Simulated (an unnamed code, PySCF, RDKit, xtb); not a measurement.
**WS2ClF: ranking a sample of isomers**

Which of a sample of isomers of WS2ClF is the most stable in the gas at 298.15 K, and what are its properties? The sample is small against all isomers, and the most stable one of this formula need not be in it. One structure proposed beforehand is put among the starts (marked given), to see whether the search confirms or beats it.

Plan: many cheap relaxations first (GFN2-xTB), then density-functional screening, relaxation at PBE0-D4/def2-SVP, vibrations and a final energy. The numbers are computed, not measured.

1 further run of the same task is left out (it didn't finish).

### 1 Drawing up candidates

Isomers were drawn by moving bonds and hydrogen atoms under normal valences; this is a sample, not all of them. O–O, O–halogen and N–halogen bonds and N–N–N chains are not drawn. That gives 1 candidate.

```tsv
label	SMILES	spin
c998	[F][W](=[S])(=[S])[Cl]	singlet
```

Candidates are built by distance geometry, with a force field where one applies, in up to four conformers (letters a to d). 6 more come from a given structure, shaken or with two atoms exchanged.

### 2 Search with GFN2-xTB

All 8 starts are relaxed the same way. One of them, c004 (given structure shaken), in full:

Input file start.xyz:

```xyz
5
c004
Cl    -0.166452     2.262308    -0.827538
F     -0.884374    -0.654384     2.438966
S      1.855581    -0.594376     0.290733
S     -1.865278    -1.272410    -1.788611
W      0.089093    -0.021870     0.279377
```

Launch:

```
xtb start.xyz --gfn 2 --opt --uhf 2
```

The log of the run, shortened:

```text
* xtb version 6.7.1
[...]
          :  # basis functions                  44          :
[...]
          :  # electrons                        32          :
[...]
          :  Hamiltonian                  GFN2-xTB          :
[...]
          :  net charge                          0          :
          :  unpaired electrons                  2          :
[...]
   *** convergence criteria satisfied after 43 iterations ***
[...]
   *** GEOMETRY OPTIMIZATION CONVERGED AFTER 14 ITERATIONS ***
[...]
   *** convergence criteria satisfied after 3 iterations ***
[...]
         ::                     SUMMARY                     ::
         :::::::::::::::::::::::::::::::::::::::::::::::::::::
         :: total energy             -18.323698227453 Eh    ::
         :: gradient norm              0.000705538004 Eh/a0 ::
         :: HOMO-LUMO gap              0.373342529854 eV    ::
         ::.................................................::
         :: SCC energy               -18.356622608983 Eh    ::
         :: -> isotropic ES            0.012171172160 Eh    ::
         :: -> anisotropic ES         -0.001610350947 Eh    ::
         :: -> anisotropic XC          0.001175920281 Eh    ::
         :: -> dispersion             -0.006219348461 Eh    ::
         :: repulsion energy           0.032924381530 Eh    ::
         :: add. restraining           0.000000000000 Eh    ::
         :: total charge               0.000000000218 e     ::
         :::::::::::::::::::::::::::::::::::::::::::::::::::::
[...]
        17        0.9993           -0.3613433              -9.8327 (HOMO)
        18        0.0007           -0.3476233              -9.4593 (LUMO)
[...]
     #   Z          covCN         q      C6AA      α(0)
     1  17          0.868    -0.030   100.053    15.302
     2   9          0.757    -0.261    11.886     4.072
     3  16          0.946    -0.094   143.040    20.229
     4  16          0.946    -0.094   143.025    20.228
     5  74          3.513     0.478   468.389    47.733
[...]
     #   Z sym  total        # sym  WBO       # sym  WBO       # sym  WBO
 ---------------------------------------------------------------------------
     1  17      1.672 --     5      1.438
     2   9      1.266 --     5      1.092
     3  16      2.294 --     5      1.926     4      0.211
     4  16      2.301 --     5      1.932     3      0.211
     5  74      6.387 --     4      1.932     3      1.926     1      1.438
                             2      1.092
 ---------------------------------------------------------------------------
[...]
molecular dipole:
                 x           y           z       tot (Debye)
 q only:        0.164       0.562      -0.561
   full:       -0.095       1.226      -0.181       3.160
molecular quadrupole (traceless):
[...]
          | TOTAL ENERGY              -18.323698227453 Eh   |
          | GRADIENT NORM               0.000705538004 Eh/α |
          | HOMO-LUMO GAP               0.373342529854 eV   |
           -------------------------------------------------
[...]
```

### 3 What the search left

8 of the 8 relaxations converged; 5 ended on a minimum already found. 3 distinct structures remain:

```tsv
label	start	SMILES after	spin	energy (kcal/mol)
c636	altered	[F][W](=[S])(=[S])[Cl]	singlet	0.0
c326	altered	[F][W](=[S])(=[S])[Cl]	triplet	40.7
c758	altered	[F][W](=[S])(=[S])[Cl]	triplet	44.8
```

GFN2-xTB has no spin polarisation, so it can't rank spin states and is rough for open shells.

### 4 Single points on the low minima

A choice of the minima (the low ones first, few conformers of a pattern, up to a cap) and the lowest that fell apart get a single point at r2SCAN-D4/def2-SVP on the tight-binding geometry. The first, c636:

Input file input.yaml:

```yaml
crystal:
  periodic: [false, false, false]
  atoms:
    - {symbol: Cl, position_ang: [-1.266147, -1.071463, -1.407212]}
    - {symbol: F, position_ang: [-0.617629, -0.290661, 1.809174]}
    - {symbol: S, position_ang: [2.002455, -0.725496, -0.113043]}
    - {symbol: S, position_ang: [-0.013708, 2.069366, -0.385392]}
    - {symbol: W, position_ang: [-0.054972, -0.055346, 0.055073]}
basis:
  gaussian: {orbitals: def2-SVP}
hamiltonian: {xc: {name: r2SCAN}, dispersion: d4}
scf: {lower_state_search: "off"}
output: {orbitals: {seedname: orbitals}}
```

Launch:

```
dft run input.yaml --threads 2 --pin off --max-ram 5220MiB --events-out events.jsonl --progress --plain --runs-dir runs
```

The log of the run, shortened:

```text
Warning: RAYON_NUM_THREADS=2 ignored (pool sized by the plan → 2); use --threads N
Functional definition: r2SCAN
  name "r2SCAN"
[...]
1060 factors; their error is unknown
[...]
mean field -38726.73121613 eV, -1423.1811222716 hartree, gradient 3.4e-6 eV, S^2 0.000000; 0 other end points of the search recorded, 0 dependent functions left out
reference -38726.73123601 eV, -1423.1811230021 hartree; 36, 36 occupied and 64, 64 virtual orbitals, 1060 factors
Total energy: -38726.78143467 eV, -1423.1829677689 hartree
Checks for a lower state left out: stability, starts, cluster_reference, orbital_swaps, neighbouring_geometries, increment
```

Run time: 3.3 s. Hardware: 2 threads of Arm Neoverse V1, shared host.

Relative energies in kcal/mol, each column from its lowest structure that stays in one piece:

```tsv
label	SMILES	spin	GFN2-xTB	r2SCAN-D4/def2-SVP
c636	[F][W](=[S])(=[S])[Cl]	singlet	0.0	0.0
c326	[F][W](=[S])(=[S])[Cl]	triplet	40.7	51.5
c758	[F][W](=[S])(=[S])[Cl]	triplet	44.8	58.2
```

### 5 Refinement at PBE0-D4/def2-SVP

3 candidates are relaxed at PBE0-D4/def2-SVP (chosen among the lowest in one piece, with other spins of them). The first, c636:

input.yaml, as its differences from that of step 4:

```diff
@@ -9,5 +9,10 @@
 basis:
-  gaussian: {orbitals: def2-SVP}
-hamiltonian: {xc: {name: r2SCAN}, dispersion: d4}
-scf: {lower_state_search: "off"}
-output: {orbitals: {seedname: orbitals}}
+  gaussian:
+    orbitals: def2-SVP
+hamiltonian:
+  xc: {name: PBE0}
+  dispersion: d4
+scf:
+  lower_state_search: off
+relax:
+  f_tol: 0.003
```

Launch:

```
dft run input.yaml --threads 2 --pin off --max-ram 5220MiB --events-out events.jsonl --progress --plain --runs-dir runs
```

The log of the run, shortened:

```text
Warning: RAYON_NUM_THREADS=2 ignored (pool sized by the plan → 2); use --threads N
[...]
Functional definition: PBE0
  name "PBE0"
[...]
998 factors; integrals over basis functions are off by at most 2.0e-4 eV
[...]
mean field -38713.92111276 eV, -1422.7103596555 hartree, gradient 3.0e-6 eV, S^2 0.000000; 0 other end points of the search recorded, 0 dependent functions left out
[...]
reference -38713.92115707 eV, -1422.7103612841 hartree; 36, 36 occupied and 64, 64 virtual orbitals, 998 factors
relax step   1: F+E_penalty+E_count = -38714.12386903 eV  Δ(F+E_penalty+E_count) = +0.000e0 eV  max|allowed force component| = 2.993e0 eV/Å  Δτ_max = 0.0000 Å  (18 SCF iters, accepted)
[...]
relax step   4: F+E_penalty+E_count = -38714.33209514 eV  Δ(F+E_penalty+E_count) = -6.530e-4 eV  max|allowed force component| = 1.365e-2 eV/Å  Δτ_max = 0.0056 Å  (24 SCF iters, accepted)
[...]
relax step   5: F+E_penalty+E_count = -38714.33211008 eV  Δ(F+E_penalty+E_count) = -1.494e-5 eV  max|allowed force component| = 1.709e-3 eV/Å  Δτ_max = 0.0013 Å  (17 SCF iters, accepted)
Total energy: -38714.33215430 eV, -1422.7254651536 hartree
Atom 0 at    -1.279740    -1.087613    -1.471587 Å, force    -0.001339    -0.000990    -0.000249 eV/Å
Atom 1 at    -0.588420    -0.267396     1.830025 Å, force     0.000774     0.000500    -0.000598 eV/Å
Atom 2 at     1.965579    -0.720145    -0.106156 Å, force     0.001427    -0.000630     0.001320 eV/Å
Atom 3 at    -0.021085     2.033824    -0.374336 Å, force    -0.000259     0.001709     0.001092 eV/Å
Atom 4 at    -0.026335    -0.032271     0.080655 Å, force    -0.000604    -0.000589    -0.001566 eV/Å
Dipole moment:    -0.123730    -0.094129    -0.050037 e Å
Checks for a lower state left out: stability, starts, cluster_reference, orbital_swaps, neighbouring_geometries, increment
```

It took 13 s on 2 threads of Arm Neoverse V1, shared host.

Energy change by step (eV): 0.0000, -0.1590, -0.2076, -0.2082, -0.2082.

After the run. Bond lengths: Cl1–W5 2.257 Å, F2–W5 1.852 Å, S3–W5 2.116 Å, S4–W5 2.116 Å. Angles: Cl1–W5–F2 114.9°, Cl1–W5–S3 108.1°, Cl1–W5–S4 108.1°, F2–W5–S3 109.1°, F2–W5–S4 109.1°, S3–W5–S4 107.2°.

### 6 After refinement

```tsv
label	spin	r2SCAN-D4/def2-SVP (kcal/mol)	PBE0-D4/def2-SVP, relaxed (kcal/mol)	time	note
c636	singlet	0.0	0.0	13 s	
c326	triplet	51.5	43.6	96 s	
c758	triplet	58.2	43.6	78 s	same minimum as c326
```

c636: Bond lengths: Cl1–W5 2.257 Å, F2–W5 1.852 Å, S3–W5 2.116 Å, S4–W5 2.116 Å. Angles: Cl1–W5–F2 114.9°, Cl1–W5–S3 108.1°, Cl1–W5–S4 108.1°, F2–W5–S3 109.1°, F2–W5–S4 109.1°, S3–W5–S4 107.2°.

c326: Bond lengths: Cl1–W5 2.264 Å, F2–W5 1.855 Å, S3–W5 2.191 Å, S4–W5 2.191 Å. Angles: Cl1–W5–F2 124.7°, Cl1–W5–S3 109.9°, Cl1–W5–S4 109.9°, F2–W5–S3 110.9°, F2–W5–S4 110.9°, S3–W5–S4 82.7°.

c758: Bond lengths: Cl1–W5 2.264 Å, F2–W5 1.855 Å, S3–W5 2.191 Å, S4–W5 2.191 Å. Angles: Cl1–W5–F2 124.7°, Cl1–W5–S3 109.9°, Cl1–W5–S4 109.9°, F2–W5–S3 110.9°, F2–W5–S4 110.9°, S3–W5–S4 82.7°.

### 7 Harmonic analysis of the finalists

The lowest few in one piece go on as finalists. Harmonic vibrations at PBE0-D4/def2-SVP test each finalist and give the zero-point energy and the thermal terms. The first, c636:

Input file input.yaml:

```yaml
crystal:
  periodic: [false, false, false]
  atoms:
    - {symbol: Cl, position_ang: [-1.279740, -1.087613, -1.471587]}
    - {symbol: F, position_ang: [-0.588420, -0.267396, 1.830025]}
    - {symbol: S, position_ang: [1.965579, -0.720145, -0.106156]}
    - {symbol: S, position_ang: [-0.021085, 2.033824, -0.374336]}
    - {symbol: W, position_ang: [-0.026335, -0.032271, 0.080655]}
basis:
  gaussian: {orbitals: def2-SVP}
hamiltonian: {xc: pbe0, dispersion: d4}
phonons: {}
scf: {lower_state_search: off}
```

Launch:

```
dft run input.yaml --threads 2 --pin off --max-ram 5220MiB --events-out events.jsonl --progress --plain --runs-dir runs
```

The log of the run, shortened:

```text
Warning: RAYON_NUM_THREADS=2 ignored (pool sized by the plan → 2); use --threads N
Functional definition: PBE0
  name "PBE0"
[...]
998 factors; integrals over basis functions are off by at most 1.8e-4 eV
[...]
mean field -38714.12902937 eV, -1422.7180004502 hartree, gradient 2.6e-6 eV, S^2 0.000000; 0 other end points of the search recorded, 0 dependent functions left out
[...]
reference -38714.12907362 eV, -1422.7180020765 hartree; 36, 36 occupied and 64, 64 virtual orbitals, 998 factors
[...]
998 factors; integrals over basis functions are off by at most 1.8e-4 eV
mean field -38714.12894116 eV, -1422.7179972084 hartree, gradient 2.5e-6 eV, S^2 0.000000; 0 other end points of the search recorded, 0 dependent functions left out
[...]
reference -38714.12898541 eV, -1422.7179988347 hartree; 36, 36 occupied and 64, 64 virtual orbitals, 998 factors
[...]
998 factors; integrals over basis functions are off by at most 1.8e-4 eV
[...]
mean field -38714.12887983 eV, -1422.7179949548 hartree, gradient 3.7e-6 eV, S^2 0.000000; 0 other end points of the search recorded, 0 dependent functions left out
[...]
reference -38714.12892408 eV, -1422.7179965809 hartree; 36, 36 occupied and 64, 64 virtual orbitals, 998 factors
Total energy: -38714.33215676 eV, -1422.7254652440 hartree
Atom 0 at    -1.279740    -1.087613    -1.471587 Å, force    -0.001530    -0.001139    -0.000364 eV/Å
Atom 1 at    -0.588420    -0.267396     1.830025 Å, force     0.000853     0.000549    -0.000682 eV/Å
Atom 2 at     1.965579    -0.720145    -0.106156 Å, force     0.001754    -0.000597     0.001383 eV/Å
Atom 3 at    -0.021085     2.033824    -0.374336 Å, force    -0.000129     0.002013     0.001128 eV/Å
Atom 4 at    -0.026335    -0.032271     0.080655 Å, force    -0.000948    -0.000826    -0.001465 eV/Å
Dipole moment:    -0.123730    -0.094129    -0.050037 e Å
Vibrations: 134.03 148.28 173.34 196.20 202.06 418.06 566.83 572.28 710.09 cm⁻¹, zero-point energy 0.193489 eV
Checks for a lower state left out: stability, starts, cluster_reference, orbital_swaps, neighbouring_geometries, increment
```

Wall time 43 s (2 threads of Arm Neoverse V1, shared host).

### 8 Zero-point energy and free-energy terms

At 298.15 K and 1 atm, ideal gas, rigid rotor and harmonic oscillator:

```tsv
label	SMILES	spin	point group	lowest mode (cm⁻¹)	zero-point (kcal/mol)	G − E (kcal/mol)
c636	[F][W](=[S])(=[S])[Cl]	singlet	Cs	134	4.5	-16.6
c326	[F][W](=[S])(=[S])[Cl]	triplet	Cs	120	4.0	-18.1
```

### 9 The final energy

Single points at CCSD(T)/def2-SVP + MP2/def2-TZVPP - MP2/def2-SVP on the refined geometries decide the order.

c636, CCSD(T)/def2-SVP:

input.yaml, as its differences from that of step 7:

```diff
@@ -10,4 +10,3 @@
   gaussian: {orbitals: def2-SVP}
-hamiltonian: {xc: pbe0, dispersion: d4}
-phonons: {}
-scf: {lower_state_search: off}
+magnetization: {spin_polarized: false}
+correlation: {method: ccsd_t, frozen_orbitals: {S: 5, F: 1, W: 0, Cl: 5}}
```

Launch:

```
dft run input.yaml --threads 2 --pin off --max-ram 5220MiB --events-out events.jsonl --progress --plain --runs-dir runs
```

The log of the run, shortened:

```text
Warning: RAYON_NUM_THREADS=2 ignored (pool sized by the plan → 2); use --threads N
Functional definition: HF
  name "HF"
[...]
917 factors; integrals over basis functions are off by at most 8.7e-4 eV
[...]
mean field -38641.60383053 eV, -1420.0527485522 hartree, gradient 3.8e-6 eV, S^2 0.000000; 4 other end points of the search recorded, 0 dependent functions left out
determinant -38641.60383053 eV, -1420.0527485522 hartree, with singles and doubles -38667.07050267 eV, -1420.9886314915 hartree
determinant -38634.12508885 eV, -1419.7779098648 hartree, with singles and doubles -38658.88233071 eV, -1420.6877217220 hartree
16 core orbitals not correlated: weight in the atoms' cores, before any rotation towards them, 1.000 or more for the frozen orbitals, at most 0.000 for the correlated occupied ones
reference -38641.60383053 eV, -1420.0527485522 hartree; 20, 20 occupied and 64, 64 virtual orbitals, 917 factors
second order -26.59377445 eV of doubles, -0.00000000 eV of singles
cycle   1  -25.46861796 eV  change   -1.9e-3 eV  update   2.1e-3
[...]
cycle   7  -25.46694238 eV  change   -5.8e-6 eV  update   2.7e-5
perturbative correction -1.37115617 eV, -0.0503890598 hartree
Total energy: -38668.44192908 eV, -1421.0390304824 hartree
```

Wall time 14 s (2 threads of Arm Neoverse V1, shared host).

### 10 c636 at MP2/def2-TZVPP

input.yaml, as its differences from that of step 9:

```diff
@@ -9,4 +9,6 @@
 basis:
-  gaussian: {orbitals: def2-SVP}
-magnetization: {spin_polarized: false}
-correlation: {method: ccsd_t, frozen_orbitals: {S: 5, F: 1, W: 0, Cl: 5}}
+  gaussian:
+    orbitals: def2-TZVPP
+correlation:
+  method: mp2
+  frozen_orbitals: {S: 5, F: 1, W: 0, Cl: 5}
```

Launch:

```
dft run input.yaml --threads 2 --pin off --max-ram 5220MiB --events-out events.jsonl --progress --plain --runs-dir runs
```

The log of the run, shortened:

```text
Warning: RAYON_NUM_THREADS=2 ignored (pool sized by the plan → 2); use --threads N
Functional definition: HF
  name "HF"
[...]
1325 factors; integrals over basis functions are off by at most 9.2e-4 eV
[...]
mean field -38657.77731084 eV, -1420.6471129910 hartree, gradient 2.7e-6 eV, S^2 0.000000; 3 other end points of the search recorded, 0 dependent functions left out
16 core orbitals not correlated: weight in the atoms' cores, before any rotation towards them, 1.000 or more for the frozen orbitals, at most 0.000 for the correlated occupied ones
reference -38657.77731084 eV, -1420.6471129910 hartree; 20, 20 occupied and 177, 177 virtual orbitals, 1325 factors
second order -35.63720307 eV of doubles, -0.00000000 eV of singles
Total energy: -38693.41451392 eV, -1421.9567560482 hartree
```

Wall time 15 s (2 threads of Arm Neoverse V1, shared host).

### 11 c326 at CCSD(T)/def2-SVP

Input file input.yaml:

```yaml
crystal:
  periodic: [false, false, false]
  atoms:
    - {symbol: Cl, position_ang: [-1.376846, -1.094064, -1.549818]}
    - {symbol: F, position_ang: [-0.595569, -0.339229, 1.938444]}
    - {symbol: S, position_ang: [1.950802, -0.419293, -0.217547]}
    - {symbol: S, position_ang: [0.266464, 1.932463, -0.349084]}
    - {symbol: W, position_ang: [-0.194851, -0.153477, 0.136605]}
basis:
  gaussian: {orbitals: def2-SVP}
magnetization: {spin_polarized: true, initial_magnetization: 2}
correlation: {method: ccsd_t, frozen_orbitals: {S: 5, F: 1, W: 0, Cl: 5}}
scf: {omitted_lower_state_checks: [cluster_reference]}
```

Launch:

```
dft run input.yaml --threads 2 --pin off --max-ram 5220MiB --events-out events.jsonl --progress --plain --runs-dir runs
```

The log of the run, shortened:

```text
Warning: RAYON_NUM_THREADS=2 ignored (pool sized by the plan → 2); use --threads N
Functional definition: HF
  name "HF"
[...]
919 factors; integrals over basis functions are off by at most 9.5e-4 eV
[...]
mean field -38640.72359971 eV, -1420.0204006660 hartree, gradient 9.5e-9 eV, S^2 2.044747; 10 other end points of the search recorded, 0 dependent functions left out
16 core orbitals not correlated: weight in the atoms' cores, before any rotation towards them, 1.000 or more for the frozen orbitals, at most 0.000 for the correlated occupied ones
reference -38640.72359971 eV, -1420.0204006660 hartree; 21, 19 occupied and 63, 65 virtual orbitals, 919 factors
second order -24.37867562 eV of doubles, -0.00000000 eV of singles
cycle   1  -22.96246987 eV  change     1.4e0 eV  update   2.6e-1
[...]
cycle  20  -24.39671160 eV  change   -4.5e-5 eV  update   4.5e-5
perturbative correction -1.15472143 eV, -0.0424352298 hartree
Total energy: -38666.27503274 eV, -1420.9593985106 hartree
Checks for a lower state left out: cluster_reference
```

It took 70 s on 2 threads of Arm Neoverse V1, shared host; peak memory 0.9 GiB.

### 12 Putting it together

Energies in kcal/mol from c636; G adds the thermal terms to the CCSD(T)/def2-SVP + MP2/def2-TZVPP - MP2/def2-SVP energy. The columns left of the relaxed level are at the tight-binding geometries.

```tsv
label	SMILES	spin	r2SCAN-D4/def2-SVP	PBE0-D4/def2-SVP	HF/def2-SVP	MP2/def2-SVP	CCSD(T)/def2-SVP + MP2/def2-TZVPP - MP2/def2-SVP	G	share at equilibrium	T1
c636	[F][W](=[S])(=[S])[Cl]	singlet	0.0	0.0	0.0	0.0	0.0	0.0	100.0 %	0.021
c326	[F][W](=[S])(=[S])[Cl]	triplet	51.5	43.6	20.3	71.4	47.2	45.7	< 0.1 %	0.032
```

Lowest found: c636, `[F][W](=[S])(=[S])[Cl]`, a singlet of point group Cs. Bond lengths: Cl1–W5 2.257 Å, F2–W5 1.852 Å, S3–W5 2.116 Å, S4–W5 2.116 Å. Angles: Cl1–W5–F2 114.9°, Cl1–W5–S3 108.1°, Cl1–W5–S4 108.1°, F2–W5–S3 109.1°, F2–W5–S4 109.1°, S3–W5–S4 107.2°.

```xyz
5

Cl   -1.2797   -1.0876   -1.4716
F    -0.5884   -0.2674    1.8300
S     1.9656   -0.7201   -0.1062
S    -0.0211    2.0338   -0.3743
W    -0.0263   -0.0323    0.0807
```

### 13 Density, orbitals and dipole (PBE0/def2-TZVPD)

Input file input.yaml:

```yaml
crystal:
  periodic: [false, false, false]
  atoms:
    - {symbol: Cl, position_ang: [-1.279740, -1.087613, -1.471587]}
    - {symbol: F, position_ang: [-0.588420, -0.267396, 1.830025]}
    - {symbol: S, position_ang: [1.965579, -0.720145, -0.106156]}
    - {symbol: S, position_ang: [-0.021085, 2.033824, -0.374336]}
    - {symbol: W, position_ang: [-0.026335, -0.032271, 0.080655]}
basis:
  gaussian:
    orbitals: def2-TZVPD
magnetization:
  spin_polarized: false
hamiltonian:
  xc: pbe0
output: {forces: true, orbitals: {seedname: orbitals}}
```

Launch:

```
dft run input.yaml --threads 2 --pin off --max-ram 5220MiB --events-out events.jsonl --progress --plain --runs-dir runs
```

The log of the run, shortened:

```text
Warning: RAYON_NUM_THREADS=2 ignored (pool sized by the plan → 2); use --threads N
Functional definition: PBE0
  name "PBE0"
[...]
1551 factors; their error is unknown
[...]
mean field -38729.83881395 eV, -1423.2953243849 hartree, gradient 5.7e-5 eV, S^2 0.000000; 0 other end points of the search recorded, 0 dependent functions left out
[...]
reference -38729.83887205 eV, -1423.2953265203 hartree; 36, 36 occupied and 185, 185 virtual orbitals, 1551 factors
Total energy: -38729.83887205 eV, -1423.2953265203 hartree
Atom 0 at    -1.279740    -1.087613    -1.471587 Å, force     0.114095     0.104429     0.227174 eV/Å
Atom 1 at    -0.588420    -0.267396     1.830025 Å, force     0.038792     0.003105    -0.255489 eV/Å
Atom 2 at     1.965579    -0.720145    -0.106156 Å, force    -0.190534     0.027007     0.042706 eV/Å
Atom 3 at    -0.021085     2.033824    -0.374336 Å, force    -0.039365    -0.182548     0.063112 eV/Å
Atom 4 at    -0.026335    -0.032271     0.080655 Å, force     0.077012     0.048008    -0.077503 eV/Å
Dipole moment:    -0.102707    -0.080088    -0.061585 e Å
```

It took 13 s on 2 threads of Arm Neoverse V1, shared host; peak memory 0.75 GiB.

(Part 1 of 2 ends here.)
